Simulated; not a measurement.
# Rb2Ge5: a trial structure relaxed

The task: take a trial cell of Rb2Ge5 to zero force and stress.

Program: an electronic-structure code. Level of theory: DFT PBE, scalar-relativistic, plane waves, PAW. These are calculated values, not measurements.

2 further runs of the same task are left out: 1 that didn't finish, 1 set aside as unsound or not needed.

## Step 1: The system as given

Symmetry: P6/mmm, No. 191, hexagonal system. The conventional cell has a = 6.296 Å, b = 6.296 Å, c = 5.250 Å, α = 90.00°, β = 90.00°, γ = 120.00°. Rb (site symmetry -6m2) is surrounded by 9 Ge at 3.19 to 3.63 Å and 3 Rb at 3.63 Å. Around Ge (site symmetry mmm) lie 6 Ge at 3.15 Å and 4 Rb at 3.19 Å. Ge (site symmetry 6/mmm) is surrounded by 2 Ge at 2.62 Å.

Structure file:

```xyz
7
Lattice="6.2955 0.0000 0.0000 -3.1478 5.4521 0.0000 0.0000 0.0000 5.2498" Properties=species:S:1:pos:R:3 pbc="T T T"
Rb    0.0000    3.6347    2.6249
Rb    3.1478    1.8174    2.6249
Ge    3.1478    0.0000    0.0000
Ge   -1.5739    2.7260    0.0000
Ge    1.5739    2.7260    0.0000
Ge    0.0000    0.0000    0.0000
Ge    0.0000    0.0000    2.6249
```

The cell is invented: random cell by space group and Wyckoff sites (P6/mmm, No. 191). Its size is a rough estimate.

## Step 2: The guess as it stands, on a coarse mesh

The input, input.yaml:

```yaml
crystal:
  lattice:
    - [6.29553456, 0.0, 0.0]
    - [-3.14776728, 5.45209286, 0.0]
    - [0.0, 0.0, 5.24981875]
  atoms:
    - { symbol: Rb, position: [0.33333333, 0.66666667, 0.5] }
    - { symbol: Rb, position: [0.66666667, 0.33333333, 0.5] }
    - { symbol: Ge, position: [0.5, 0.0, 0.0] }
    - { symbol: Ge, position: [0.0, 0.5, 0.0] }
    - { symbol: Ge, position: [0.5, 0.5, 0.0] }
    - { symbol: Ge, position: [0.0, 0.0, 0.0] }
    - { symbol: Ge, position: [0.0, 0.0, 0.5] }
basis:
  ecutwfc: 420
kpoints:
  mp_grid: { grid: [3, 3, 4] }
hamiltonian:
  xc: pbe
scf:
  occupations: { method: gaussian, width: 0.1 }
  lower_state_search: "off"
output:
  forces: true
  stress: true
  eigenvalues: true
```

Started as:

```console
$ dft run input.yaml --threads 1 --pin off --max-ram 2048MiB --backend cpu --events-out ev --progress --plain --runs-dir out
```

The program printed (excerpt; [...] marks lines left out):

```text
Warning: RAYON_NUM_THREADS=1 ignored (pool sized by the plan → 1); use --threads N
[...]
Pseudopotentials: kind: paw
Pseudopotential: Rb, paw, valence charge 9, recommended cutoff 420 eV (normal), Rb.paw
Pseudopotential: Ge, paw, valence charge 14, recommended cutoff 420 eV (normal), Ge.paw
Functional definition: PBE
[...]
Crystal: 7 atoms, lattice volume = 180.194 Å³
Basis set: ecut = 420 eV, 3533 PW (Γ), exchange–correlation on 90×90×72 points (8 copies of the dense FFT grid, shifted against one another)
Bands: 53, of which v1, the nominal top of the filled ones, is band 44 counted from 1 (43 counted from 0)
Symmetry: 24 space group operations
Space group: P6/mmm (ITA 191), of the structure as read, at distance tolerance 5.6e-5 Å
[...]
Free energy (F): -28005.473839 eV
[...]
E sigma→0 (E₀):  -28005.462075 eV
Entropy (-TS):   -0.023528 eV (-3.361 meV/atom)
Fermi energy:    8.010974 eV
[...]
--- Forces (eV/Å), atoms counted from 1 ---
  atom   1  Rb     0.00000000     0.00000000     0.00000000
  atom   2  Rb     0.00000000    -0.00000000     0.00000000
  atom   3  Ge     0.00000000     0.00000000     0.00000000
  atom   4  Ge     0.00000000    -0.00000000     0.00000000
  atom   5  Ge    -0.00000000    -0.00000000     0.00000000
  atom   6  Ge     0.00000000     0.00000000     0.00000000
  atom   7  Ge    -0.00000000     0.00000000     0.00000000
[...]
--- Stress (GPa, compression-positive) ---
       -2.015493       0.000000       0.000000
        0.000000      -2.015493       0.000000
        0.000000       0.000000      13.549944
  P = ⅓ Tr σ = 3.1730 GPa (31.730 kbar)
--- Band table (eV; the first three rows and the last of 9) ---
[...]
```

It took 3.2 s on 1 thread of Intel Xeon 6975P-C (Granite Rapids), shared host; peak memory 0.49 GiB.

From the probe: pressure 3.2 GPa, largest force 0.00 eV/Å, gap on this mesh none (metal). A cheap, loose relaxation comes first.

(Continued in part 2 of 4.)
